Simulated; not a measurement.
# Ca2PdPtC6N6: one candidate of a structure search, part 2 of 3

Aim: relax a trial structure of Ca2PdPtC6N6 and see where it ends.

DFT PBE, scalar-relativistic, plane waves, PAW. Earlier steps stand in the parts before.

**4. Coarse relaxation**

input.yaml

```yaml
crystal:
  lattice:
    - [0.0, 5.117, 5.117]
    - [5.117, 0.0, 5.117]
    - [5.117, 5.117, 0.0]
  atoms:
    - { symbol: Ca, position: [0.25, 0.25, 0.25] }
    - { symbol: Ca, position: [0.75, 0.75, 0.75] }
    - { symbol: Pd, position: [0.5, 0.5, 0.5], spin: 1.0 }
    - { symbol: Pt, position: [0.0, 0.0, 0.0], spin: 1.0 }
    - { symbol: C, position: [0.81268321, 0.18731679, 0.18731679] }
    - { symbol: C, position: [0.18731679, 0.81268321, 0.18731679] }
    - { symbol: C, position: [0.18731679, 0.18731679, 0.81268321] }
    - { symbol: C, position: [0.18731679, 0.81268321, 0.81268321] }
    - { symbol: C, position: [0.81268321, 0.18731679, 0.81268321] }
    - { symbol: C, position: [0.81268321, 0.81268321, 0.18731679] }
    - { symbol: "N", position: [0.69835841, 0.30164159, 0.30164159] }
    - { symbol: "N", position: [0.30164159, 0.69835841, 0.30164159] }
    - { symbol: "N", position: [0.30164159, 0.30164159, 0.69835841] }
    - { symbol: "N", position: [0.30164159, 0.69835841, 0.69835841] }
    - { symbol: "N", position: [0.69835841, 0.30164159, 0.69835841] }
    - { symbol: "N", position: [0.69835841, 0.69835841, 0.30164159] }
basis:
  ecutwfc: 420
kpoints:
  mp_grid: { grid: [4, 4, 4] }
hamiltonian:
  xc: pbe
scf:
  occupations: { method: gaussian, width: 0.1 }
  lower_state_search: "off"
output:
  forces: true
  stress: true
  eigenvalues: true
  populations: true
magnetization:
  spin_polarized: true
relax:
  adjacent_minimum: "off"
  f_tol: 0.04
  max_steps: 70
  cell: { stress_tol: 0.4 }
```

Launch:

```console
> dft run input.yaml --threads 1 --pin off --max-ram 2560MiB --backend cpu --events-out ev --progress --plain --runs-dir out
```

Log:

```text
Warning: RAYON_NUM_THREADS=1 ignored (pool sized by the plan → 1); use --threads N
Engine: dft, x86_64-unknown-linux-gnu
Pseudopotentials: kind: paw
Pseudopotential: Ca, paw, valence charge 10, recommended cutoff 420 eV (normal), Ca.paw
Pseudopotential: Pd, paw, valence charge 18, recommended cutoff 420 eV (normal), Pd.paw
Pseudopotential: Pt, paw, valence charge 18, recommended cutoff 420 eV (normal), Pt.paw
Pseudopotential: C, paw, valence charge 4, recommended cutoff 420 eV (normal), C.paw
Pseudopotential: N, paw, valence charge 5, recommended cutoff 420 eV (normal), N.paw
Functional definition: PBE
  parameter kappa = 0.804
  parameter beta = 0.06672455060314922
  exchange = pbe_x(kappa = kappa, mu = beta*pi^2/3)
  correlation = pbe_c(beta = beta)
Crystal: 16 atoms, lattice volume = 267.964 Å³
Basis set: ecut = 420 eV, 5209 PW (Γ), exchange–correlation on 100×100×100 points (8 copies of the dense FFT grid, shifted against one another)
Bands: 72, of which v1, the nominal top of the filled ones, is band 55 counted from 1 (54 counted from 0)
Symmetry: 48 space group operations
Space group: Fm-3m (ITA 225), of the structure as read, at distance tolerance 6.4e-5 Å
Magnetic group: BNS 225.116 (UNI 1618), of the structure as read, at distance tolerance 6.4e-5 Å
k-points: 8 of 64
Non-local potential: Ca, projectors of the file, l = 0: 3, l = 1: 2, l = 2: 2
Non-local potential: Pd, projectors of the file, l = 0: 2, l = 1: 2, l = 2: 2, l = 3: 1
Non-local potential: Pt, projectors of the file, l = 0: 3, l = 1: 2, l = 2: 2, l = 3: 1
Non-local potential: C, projectors of the file, l = 0: 2, l = 1: 2, l = 2: 1
Non-local potential: N, projectors of the file, l = 0: 2, l = 1: 2, l = 2: 1
PAW form: soft (Blöchl's): semilocal exchange-correlation on the pseudo side does not see the compensation charge
PAW one-centre angular grid: Ca, 110 points (default); XC on 64 Gauss nodes
PAW one-centre angular grid: Pd, 590 points (default); XC on 64 Gauss nodes
PAW one-centre angular grid: Pt, 590 points (default); XC on 64 Gauss nodes
PAW one-centre angular grid: C, 110 points (default); XC on 64 Gauss nodes
PAW one-centre angular grid: N, 110 points (default); XC on 64 Gauss nodes
Initial density: superposition of atomic densities (chi_scale 0.1, normalization cell, long waves kept (reshape's long-wave potential 0.11 eV rms))
Starting moments: Σ|m| = 2 μB on 2 of 16 sites
Initial wavefunctions: pseudopotential atomic-orbital guess
Functional: x = pbe(κ = 0.804, μ = 0.2195149727645171), c = pbe(β = 0.06672455060314922)
SCF iter   1: F=—  HF=-26973.823140 eV  |F-HF|=—  |Δ(HF+E_count)|=         —  Δρ=1.84e-1 (↑1.84e-1 ↓1.54e-1)  dr2=7.57e2  dr2_m=1.11e0  M=0.111 μB ∫|m|=0.388 μB  β_m=0.30  ethr=3.10e-3  ⟨swp⟩=10.9  Hψ=6390  notcnv=0  defer=1
preconditioner: auto → Kerker (q_TF=auto, 2.352 Å⁻¹)  [metal: Δε(μ)=0.006 eV  Ē_g=7.307 eV  σ=0.100 eV  W_gap=0.03  n_scr=58 (ndim 8)  ℏωp=18.4 eV  f_vac=0.002  D(μ)=77.14/eV (n_scr^D=1686)]
spin=Collinear: Kerker preconditioning applied to the charge; magnetization (m = ρ↑ − ρ↓) channel mixes plain (no charge-response kernel on spin).
SCF iter   2: F=—  HF=-26938.063590 eV  |F-HF|=—  |Δ(HF+E_count)|=    3.58e1  Δρ=7.42e-2 (↑6.00e-2 ↓7.42e-2)  dr2=5.24e1  dr2_m=5.55e-1  M=0.048 μB ∫|m|=0.186 μB  β_m=0.30  ethr=3.10e-3  ⟨swp⟩=7.1  Hψ=4787  notcnv=0  defer=94
SCF iter   3: F=—  HF=-26929.627011 eV  |F-HF|=—  |Δ(HF+E_count)|=    8.44e0  Δρ=4.50e-2 (↑3.55e-2 ↓4.50e-2)  dr2=1.92e1  dr2_m=2.72e-1  M=0.017 μB ∫|m|=0.168 μB  β_m=0.30  ethr=3.10e-3  ⟨swp⟩=3.9  Hψ=2521  notcnv=0  defer=103
SCF iter   4: F=—  HF=-26928.864085 eV  |F-HF|=—  |Δ(HF+E_count)|=   7.63e-1  Δρ=5.86e-2 (↑5.86e-2 ↓5.30e-2)  dr2=6.25e1  dr2_m=7.12e-2  M=0.494 μB ∫|m|=0.515 μB  β_m=0.30  ethr=3.10e-3  ⟨swp⟩=5.6  Hψ=2775  notcnv=0  defer=122
SCF iter   5: F=—  HF=-26926.071392 eV  |F-HF|=—  |Δ(HF+E_count)|=    2.79e0  Δρ=1.43e-2 (↑1.12e-2 ↓1.43e-2)  dr2=1.96e0  dr2_m=5.82e-2  M=0.342 μB ∫|m|=0.403 μB  β_m=0.30  ethr=3.10e-3  ⟨swp⟩=3.8  Hψ=2579  notcnv=0  defer=100
SCF iter   6: F=—  HF=-26925.924219 eV  |F-HF|=—  |Δ(HF+E_count)|=   1.47e-1  Δρ=1.64e-2 (↑1.18e-2 ↓1.64e-2)  dr2=3.70e0  dr2_m=5.77e-2  M=0.041 μB ∫|m|=0.152 μB  β_m=0.30  ethr=1.78e-3  ⟨swp⟩=5.2  Hψ=2551  notcnv=0  defer=86
SCF iter   7: F=—  HF=-26925.769503 eV  |F-HF|=—  |Δ(HF+E_count)|=   1.55e-1  Δρ=6.13e-3 (↑6.13e-3 ↓4.31e-3)  dr2=4.06e-1  dr2_m=1.91e-2  M=0.308 μB ∫|m|=0.357 μB  β_m=0.30  ethr=1.78e-3  ⟨swp⟩=2.2  Hψ=1260  notcnv=0  defer=86
Mixer restart at iter 7: flushing history
spin-set hold released at iteration 7 (site moments contracting): the magnetisation degrees of freedom join the quasi-Newton model from the next iteration; the mixer history was flushed
SCF iter   8: F=—  HF=-26925.799903 eV  |F-HF|=—  |Δ(HF+E_count)|=   3.04e-2  Δρ=1.25e-2 (↑6.18e-3 ↓1.25e-2)  dr2=1.57e0  dr2_m=3.76e-2  M=0.571 μB ∫|m|=0.598 μB  β_m=0.13  ethr=3.69e-4  ⟨swp⟩=2.2  Hψ=1390  notcnv=0  defer=87  recentre
SCF iter   9: F=—  HF=-26925.763627 eV  |F-HF|=—  |Δ(HF+E_count)|=   3.63e-2  Δρ=4.99e-3 (↑4.99e-3 ↓2.91e-3)  dr2=1.77e-1  dr2_m=1.78e-2  M=0.373 μB ∫|m|=0.426 μB  β_m=0.05  ethr=3.69e-4  ⟨swp⟩=1.8  Hψ=1274  notcnv=0  defer=87
SCF iter  10: F=—  HF=-26925.762415 eV  |F-HF|=—  |Δ(HF+E_count)|=   1.21e-3  Δρ=3.53e-3 (↑3.52e-3 ↓3.53e-3)  dr2=2.61e-2  dr2_m=2.41e-2  M=0.491 μB ∫|m|=0.544 μB  β_m=0.31  ethr=1.61e-4  ⟨swp⟩=1.9  Hψ=1168  notcnv=0  defer=81
SCF iter  11: F=—  HF=-26925.775093 eV  |F-HF|=—  |Δ(HF+E_count)|=   1.27e-2  Δρ=4.66e-3 (↑2.33e-3 ↓4.66e-3)  dr2=3.98e-2  dr2_m=2.77e-2  M=0.645 μB ∫|m|=0.747 μB  β_m=0.45  ethr=2.37e-5  ⟨swp⟩=3.1  Hψ=1958  notcnv=0  defer=81
SCF iter  12: F=—  HF=-26925.793043 eV  |F-HF|=—  |Δ(HF+E_count)|=   1.80e-2  Δρ=1.84e-3 (↑1.71e-3 ↓1.84e-3)  dr2=1.53e-2  dr2_m=4.94e-3  M=0.744 μB ∫|m|=0.972 μB  β_m=0.52  ethr=2.37e-5  ⟨swp⟩=3.0  Hψ=1944  notcnv=0  defer=81
SCF iter  13: F=—  HF=-26925.795797 eV  |F-HF|=—  |Δ(HF+E_count)|=   2.75e-3  Δρ=1.46e-3 (↑5.60e-4 ↓1.46e-3)  dr2=1.37e-2  dr2_m=1.87e-3  M=0.889 μB ∫|m|=1.181 μB  β_m=0.61  ethr=1.39e-5  ⟨swp⟩=2.6  Hψ=1689  notcnv=0  defer=81
SCF iter  14: F=—  HF=-26925.796230 eV  |F-HF|=—  |Δ(HF+E_count)|=   4.33e-4  Δρ=5.48e-4 (↑5.48e-4 ↓5.42e-4)  dr2=5.66e-3  dr2_m=2.38e-4  M=0.994 μB ∫|m|=1.325 μB  β_m=0.77  ethr=1.24e-5  ⟨swp⟩=2.1  Hψ=1264  notcnv=0  defer=85
SCF iter  15: F=—  HF=-26925.797870 eV  |F-HF|=—  |Δ(HF+E_count)|=   1.64e-3  Δρ=4.55e-4 (↑4.55e-4 ↓3.66e-4)  dr2=2.22e-3  dr2_m=2.07e-4  M=1.122 μB ∫|m|=1.449 μB  β_m=0.88  ethr=5.14e-6  ⟨swp⟩=2.2  Hψ=1268  notcnv=0  defer=82
SCF iter  16: F=—  HF=-26925.800959 eV  |F-HF|=—  |Δ(HF+E_count)|=   3.09e-3  Δρ=6.06e-4 (↑3.83e-4 ↓6.06e-4)  dr2=3.77e-3  dr2_m=1.69e-4  M=1.327 μB ∫|m|=1.643 μB  β_m=0.64  ethr=2.01e-6  ⟨swp⟩=2.8  Hψ=1788  notcnv=0  defer=82
SCF iter  17: F=—  HF=-26925.800898 eV  |F-HF|=—  |Δ(HF+E_count)|=   6.15e-5  Δρ=7.15e-4 (↑3.40e-4 ↓7.15e-4)  dr2=5.07e-3  dr2_m=1.65e-4  M=1.485 μB ∫|m|=1.800 μB  β_m=0.95  ethr=2.01e-6  ⟨swp⟩=3.1  Hψ=1909  notcnv=0  defer=82
SCF iter  18: F=—  HF=-26925.801528 eV  |F-HF|=—  |Δ(HF+E_count)|=   6.31e-4  Δρ=6.15e-4 (↑1.43e-4 ↓6.15e-4)  dr2=2.73e-3  dr2_m=1.78e-4  M=1.327 μB ∫|m|=1.647 μB  β_m=0.83  ethr=2.01e-6  ⟨swp⟩=2.5  Hψ=1521  notcnv=0  defer=82
SCF iter  19: F=—  HF=-26925.801459 eV  |F-HF|=—  |Δ(HF+E_count)|=   6.97e-5  Δρ=6.34e-5 (↑6.34e-5 ↓4.98e-5)  dr2=3.18e-5  dr2_m=2.71e-6  M=1.371 μB ∫|m|=1.684 μB  β_m=0.88  ethr=2.01e-6  ⟨swp⟩=2.0  Hψ=1127  notcnv=0  defer=86
SCF iter  20: F=—  HF=-26925.801180 eV  |F-HF|=—  |Δ(HF+E_count)|=   2.79e-4  Δρ=3.76e-5 (↑1.91e-5 ↓3.76e-5)  dr2=9.70e-6  dr2_m=1.20e-6  M=1.373 μB ∫|m|=1.684 μB  β_m=0.90  ethr=2.89e-8  ⟨swp⟩=2.4  Hψ=1826  notcnv=0  defer=92
SCF iter  21: F=—  HF=-26925.801185 eV  |F-HF|=—  |Δ(HF+E_count)|=   4.84e-6  Δρ=1.43e-5 (↑1.05e-5 ↓1.43e-5)  dr2=1.33e-6  dr2_m=1.98e-7  M=1.370 μB ∫|m|=1.679 μB  β_m=0.84  ethr=8.82e-9  ⟨swp⟩=2.3  Hψ=1480  notcnv=0  defer=92
SCF iter  22: F=—  HF=-26925.801186 eV  |F-HF|=—  |Δ(HF+E_count)|=   1.29e-6  Δρ=6.99e-6 (↑2.96e-6 ↓6.99e-6)  dr2=2.66e-7  dr2_m=2.71e-8  M=1.366 μB ∫|m|=1.676 μB  β_m=0.71  ethr=1.21e-9  ⟨swp⟩=2.6  Hψ=1698  notcnv=0  defer=92
SCF iter  23: F=-26925.801186 eV  HF=-26925.801186 eV  |F-HF|=3.02e-9  |Δ(HF+E_count)|=   1.11e-8  Δρ=9.05e-7 (↑7.11e-7 ↓9.05e-7)  dr2=5.12e-9  dr2_m=5.59e-10  M=1.366 μB ∫|m|=1.675 μB  ethr=9.09e-11  ⟨swp⟩=15.2  Hψ=5741  notcnv=0
SCF 1 converged in 23 iterations: F = -26925.801186 eV  dr2 = 5.12e-9
relax step   1: F+E_penalty+E_count = -26925.80118585 eV  Δ(F+E_penalty+E_count) = +0.000e0 eV  max|allowed force component| = 2.433e0 eV/Å  Δτ_max = 0.0000 Å  P = +17.871 GPa  Ω = 267.964 Å³  (23 SCF iters, dr2 threshold 1.00e-7 eV, accepted)
[... from here on, the SCF cycles and remarks between the steps are left out ...]
relax step   2: F+E_penalty+E_count = -26928.76940860 eV  Δ(F+E_penalty+E_count) = -2.968e0 eV  max|allowed force component| = 7.121e-1 eV/Å  Δτ_max = 0.0400 Å  P = +4.183 GPa  Ω = 309.097 Å³  energy of the carried Pulay correction = -7.891e-2 eV  (18 SCF iters, dr2 threshold 1.60e-6 eV, accepted)
relax step   3: F+E_penalty+E_count = -26929.08865204 eV  Δ(F+E_penalty+E_count) = -3.192e-1 eV  max|allowed force component| = 2.501e-1 eV/Å  Δτ_max = 0.0314 Å  P = +1.049 GPa  Ω = 325.864 Å³  energy of the carried Pulay correction = -1.080e-1 eV  (15 SCF iters, dr2 threshold 1.60e-6 eV, accepted)
relax step   4: F+E_penalty+E_count = -26929.11387360 eV  Δ(F+E_penalty+E_count) = -2.522e-2 eV  max|allowed force component| = 8.917e-1 eV/Å  Δτ_max = 0.0293 Å  P = -0.926 GPa  Ω = 335.475 Å³  energy of the carried Pulay correction = -1.239e-1 eV  (16 SCF iters, dr2 threshold 1.60e-6 eV, accepted)
relax step   5: F+E_penalty+E_count = -26929.13681704 eV  Δ(F+E_penalty+E_count) = -2.294e-2 eV  max|allowed force component| = 1.653e-1 eV/Å  Δτ_max = 0.0044 Å  P = -0.219 GPa  Ω = 335.322 Å³  energy of the carried Pulay correction = -1.236e-1 eV  (12 SCF iters, dr2 threshold 1.60e-6 eV, accepted)
relax step   6: F+E_penalty+E_count = -26929.13810269 eV  Δ(F+E_penalty+E_count) = -1.286e-3 eV  max|allowed force component| = 2.011e-2 eV/Å  Δτ_max = 0.0044 Å  P = -0.033 GPa  Ω = 335.476 Å³  energy of the carried Pulay correction = -1.239e-1 eV  (10 SCF iters, dr2 threshold 1.60e-6 eV, accepted)
relax step   7: F+E_penalty+E_count = -26929.50310670 eV  Δ(F+E_penalty+E_count) = -3.650e-1 eV  max|allowed force component| = 2.564e-2 eV/Å  Δτ_max = 0.0000 Å  P = +1.277 GPa  Ω = 335.476 Å³  stress off target by 1.28e0 GPa  SCF on the basis re-selected at this cell (its energy is not comparable with the rows above)  (10 SCF iters)
relax step   8: F+E_penalty+E_count = -26929.53228561 eV  Δ(F+E_penalty+E_count) = -2.918e-2 eV  max|allowed force component| = 1.726e-2 eV/Å  Δτ_max = 0.0185 Å  P = +0.440 GPa  Ω = 343.402 Å³  energy of the carried Pulay correction = -1.458e-2 eV  (14 SCF iters, dr2 threshold 1.60e-6 eV, accepted)
relax step   9: F+E_penalty+E_count = -26929.53014159 eV  Δ(F+E_penalty+E_count) = +2.144e-3 eV  max|allowed force component| = 5.791e-3 eV/Å  Δτ_max = 0.0097 Å  P = +0.043 GPa  Ω = 347.744 Å³  energy of the carried Pulay correction = -2.367e-2 eV  (13 SCF iters, dr2 threshold 4.84e-7 eV, accepted)
relax step  10: F+E_penalty+E_count = -26929.55380822 eV  Δ(F+E_penalty+E_count) = -2.367e-2 eV  max|allowed force component| = 7.596e-3 eV/Å  Δτ_max = 0.0000 Å  P = +0.050 GPa  Ω = 347.744 Å³  stress off target by 5.00e-2 GPa  SCF on the basis re-selected at this cell (its energy is not comparable with the rows above)  (9 SCF iters)
basis re-selected at this cell: Δ(F+E_penalty+E_count) = -2.367e-2 eV, ΔP = +0.007 GPa vs the last step (what re-selecting the basis moved, of the pressure what is left beyond the Pulay correction that the steps carried, after the strain that the cell walked since its last selection, with what the two solves' SCF thresholds leave and, on support functions, any second-order correction that the steps lacked; it is no measure of the basis error at this ecutwfc). This SCF's stress stands 5.00e-2 GPa from its target on what of the cell is left free (relax.cell.stress_tol is 4.00e-1 GPa) and its largest allowed force component is 7.60e-3 eV/Å (relax.f_tol is 4.00e-2 eV/Å): within both
SCF converged after 9 iterations
Magnetization: 0.8073 μB (55.4037 up, 54.5963 down)
Absolute magnetization: 1.1140 μB (∫|ρ↑−ρ↓|, with the PAW one-centre terms)
Spin contamination: 0.0363 ħ² per cell (⟨S²⟩ above its minimum at these occupations)
Per-site moments (μB) at R_I (Å): [(0.10106338109363554, 1.637457053116112), (0.10106338109363511, 1.637457053116111), (0.413236314678765, 0.9753496773119807), (-0.056266962855785405, 0.8431961721140657), (-0.002916634973842912, 0.4837812688428644), (-0.002916634973842902, 0.48378126884286454), (-0.002916634973842917, 0.48378126884286454), (-0.002916634973842919, 0.48378126884286493), (-0.00291663497384295, 0.48378126884286493), (-0.002916634973842917, 0.48378126884286454), (0.010258702822841994, 0.4837812688428644), (0.010258702822841994, 0.48378126884286454), (0.01025870282284202, 0.48378126884286454), (0.010258702822842025, 0.48378126884286493), (0.010258702822842039, 0.48378126884286493), (0.010258702822841977, 0.48378126884286454)]
Free energy (F): -26929.553808 eV
Harris-Foulkes:  -26929.553808 eV  (|F-HF|=3.20e-10)
Internal energy: -26929.505173 eV  (E = F + TS)
E sigma→0 (E₀):  -26929.529491 eV
Entropy (-TS):   -0.048635 eV (-3.040 meV/atom)
Fermi energy:    4.877329 eV
--- Per-component energies (eV) ---
  E_band       = -1584.559776
  E_kinetic    = 2968.724224
  E_local      = -12975.699401  (includes V_loc(G=0)·N_el)
  E_nonlocal   = 997.449800
  E_hartree    = 4979.224817
  E_xc         = -1326.950921
  E_vxc        = -1634.615074  (∫ρ·V_xc dr)
  E_paw        = -16277.672704  (= ΣΔE_a)
  E_vpaw       = -898.869564  (= ΣTr[D̂ρ^β])
  E_aug_tail   = 0.000987  (compensation charges beyond the density's cutoff)
  E_ewald      = -5294.581975
  E_smearing   = -0.048635  (= −TS)
  E_closure    = -0.000000  (closes the sum)
  Σ components = -26929.553808   (vs F -26929.553808, Δ=0.00e0)
--- Forces (eV/Å), atoms counted from 1 ---
  atom   1  Ca     0.00000000    -0.00000000    -0.00000000
  atom   2  Ca    -0.00000000     0.00000000     0.00000000
  atom   3  Pd     0.00000000    -0.00000000     0.00000000
  atom   4  Pt     0.00000000    -0.00000000     0.00000000
  atom   5  C     -0.00026652     0.00000000     0.00000000
  atom   6  C     -0.00000000    -0.00026652    -0.00000000
  atom   7  C     -0.00000000    -0.00000000    -0.00026652
  atom   8  C      0.00026652    -0.00000000    -0.00000000
  atom   9  C      0.00000000     0.00026652     0.00000000
  atom  10  C      0.00000000     0.00000000     0.00026652
  atom  11  N     -0.00759637     0.00000000     0.00000000
  atom  12  N     -0.00000000    -0.00759637    -0.00000000
  atom  13  N     -0.00000000     0.00000000    -0.00759637
  atom  14  N      0.00759637    -0.00000000    -0.00000000
  atom  15  N      0.00000000     0.00759637     0.00000000
  atom  16  N      0.00000000    -0.00000000     0.00759637
  max |Σ_I F_I| component: 1.47e-17 eV/Å
--- Stress (GPa, compression-positive) ---
        0.050037      -0.000000      -0.000000
       -0.000000       0.050037      -0.000000
       -0.000000      -0.000000       0.050037
  P = ⅓ Tr σ = 0.0500 GPa (0.500 kbar)
--- Band table (eV; the first three rows and the last of 16) ---
  k-point 0 ↑: bands = ["-97.7160", "-78.7787", "-51.8753", "-51.8753", "-51.8753", "-44.5703", "-44.5703", "-44.5703", "-39.8032", "-39.8031", "-20.7161", "-20.7161", "-20.7161", "-20.7156", "-20.7156", "-20.7156", "-14.8802", "-14.7410", "-14.7410", "-14.7410", "-14.7131", "-14.7131", "-6.9863", "-5.9293", "-5.9293", "-3.8867", "-3.8867", "-3.8867", "-3.0499", "-3.0499", "-3.0499", "-2.9186", "-2.2458", "-2.2458", "-1.2395", "-1.2395", "-1.2395", "-0.8277", "-0.8277", "-0.8277", "-0.7201", "-0.7201", "-0.7201", "-0.4215", "-0.4215", "-0.4215", "-0.3949", "-0.3949", "-0.3949", "3.0792", "3.0792", "3.0792", "3.7092", "4.1820", "4.1820", "4.9369", "5.0730", "5.0730", "5.3973", "5.3973", "5.3973", "5.5814", "5.5814", "5.5814", "5.7747", "5.7747", "6.1491", "6.1491", "6.9223", "6.9223", "6.9223", "7.2203"]
[... 3 lines left out ...]
--- Relaxed structure (8 steps of the walk, 8 accepted, 2 SCFs on fresh bases) ---
  F+E_penalty+E_count = -26929.55380822 eV   max|allowed force component| = 7.596e-3 eV/Å   (the final SCF, on the basis selected at the relaxed cell)
  cell:  # Å, volume = 347.7437 Å³
    - [1.829557024011041e-33, 5.5813990745913005, 5.5813990745913005]
    - [5.5813990745913005, -1.6400729075829544e-34, 5.5813990745913005]
    - [5.5813990745913005, 5.5813990745913005, -1.1942278202099036e-33]
  atoms:
    - { symbol: Ca, position: [0.24999999999999997, 0.24999999999999997, 0.24999999999999997] }
    - { symbol: Ca, position: [0.7499999999999998, 0.7499999999999998, 0.7499999999999998] }
    - { symbol: Pd, position: [0.49999999999999994, 0.49999999999999994, 0.49999999999999994] }
    - { symbol: Pt, position: [-1.695059093196057e-19, 6.356471599485498e-20, 7.415883532732862e-20] }
    - { symbol: C, position: [0.8168817616264594, 0.1831182383735404, 0.1831182383735404] }
    - { symbol: C, position: [0.1831182383735404, 0.8168817616264594, 0.1831182383735404] }
    - { symbol: C, position: [0.18311823837354038, 0.18311823837354038, 0.8168817616264595] }
    - { symbol: C, position: [0.18311823837354035, 0.8168817616264595, 0.8168817616264594] }
    - { symbol: C, position: [0.8168817616264595, 0.18311823837354035, 0.8168817616264594] }
    - { symbol: C, position: [0.8168817616264595, 0.8168817616264595, 0.18311823837354035] }
    - { symbol: N, position: [0.7118182228695054, 0.2881817771304945, 0.2881817771304945] }
    - { symbol: N, position: [0.28818177713049453, 0.7118182228695054, 0.2881817771304945] }
    - { symbol: N, position: [0.28818177713049453, 0.28818177713049453, 0.7118182228695054] }
    - { symbol: N, position: [0.2881817771304944, 0.7118182228695055, 0.7118182228695054] }
    - { symbol: N, position: [0.7118182228695055, 0.2881817771304944, 0.7118182228695054] }
    - { symbol: N, position: [0.7118182228695055, 0.7118182228695055, 0.2881817771304944] }
--- Löwdin populations: 16 sites ---
  site symbol       q [e]    m [muB]
     0     Ca      9.1561     0.1985
     1     Ca      9.1561     0.1985
     2     Pd     17.1033     0.4081
     3     Pt     16.8736    -0.0470
     4      C      4.1643    -0.0192
     5      C      4.1643    -0.0192
     6      C      4.1643    -0.0192
     7      C      4.1643    -0.0192
     8      C      4.1643    -0.0192
     9      C      4.1643    -0.0192
    10      N      5.3004     0.0253
    11      N      5.3004     0.0253
    12      N      5.3004     0.0253
    13      N      5.3004     0.0253
    14      N      5.3004     0.0253
    15      N      5.3004     0.0253
  spilling = 0.008391 (of n_electrons = 110.000000)
```

Wall time 2.2 min (1 thread of AMD EPYC 9R45 (Zen 5), shared host); peak memory 0.94 GiB.

The steps of the relaxation:

| step | energy from step 1 (eV/cell) | largest force component (eV/Å) | pressure (GPa) | volume (Å³) |
| --- | --- | --- | --- | --- |
| 1 | 0.0000 | 2.4332 | 17.87 | 267.96 |
| 2 | -2.9682 | 0.7121 | 4.18 | 309.10 |
| 3 | -3.2875 | 0.2501 | 1.05 | 325.86 |
| 4 | -3.3127 | 0.8917 | -0.93 | 335.48 |
| 5 | -3.3356 | 0.1653 | -0.22 | 335.32 |
| 6 | -3.3369 | 0.0201 | -0.03 | 335.48 |
| 7 | -3.7019 | 0.0256 | 1.28 | 335.48 |
| 8 | -3.7311 | 0.0173 | 0.44 | 343.40 |
| 9 | -3.7290 | 0.0058 | 0.04 | 347.74 |
| 10 | -3.7526 | 0.0076 | 0.05 | 347.74 |

Step 1 is the start. Steps 7, 10 each repeat the geometry before them on a plane-wave basis chosen anew, so the energy can jump there without any move.

|  | before | after | change |
| --- | --- | --- | --- |
| a (Å) | 7.237 | 7.893 | +9.1 % |
| b (Å) | 7.237 | 7.893 | +9.1 % |
| c (Å) | 7.237 | 7.893 | +9.1 % |
| volume (Å³/atom) | 16.75 | 21.73 | +29.8 % |
| shortest distance (Å) | 1.170 | 1.173 | +0.2 % |
| space group (0.01 Å) | Fm-3m | Fm-3m | same |

Forces and stress were held to the start's 48 operations: a distortion of lower symmetry was not tested.

Site by site:

```tsv
atom	moment in the atom's sphere (μB)	Löwdin electrons
Ca1	0.10	9.16
Ca2	0.10	9.16
Pd3	0.41	17.10
Pt4	-0.06	16.87
C5	0.00	4.16
C6	0.00	4.16
C7	0.00	4.16
C8	0.00	4.16
C9	0.00	4.16
C10	0.00	4.16
N11	0.01	5.30
N12	0.01	5.30
N13	0.01	5.30
N14	0.01	5.30
N15	0.01	5.30
N16	0.01	5.30
```

The Löwdin counts miss 0.92 of the 110 electrons, which the atomic orbitals do not span, so they are no charges.

(Part 2 of 3 ends here.)
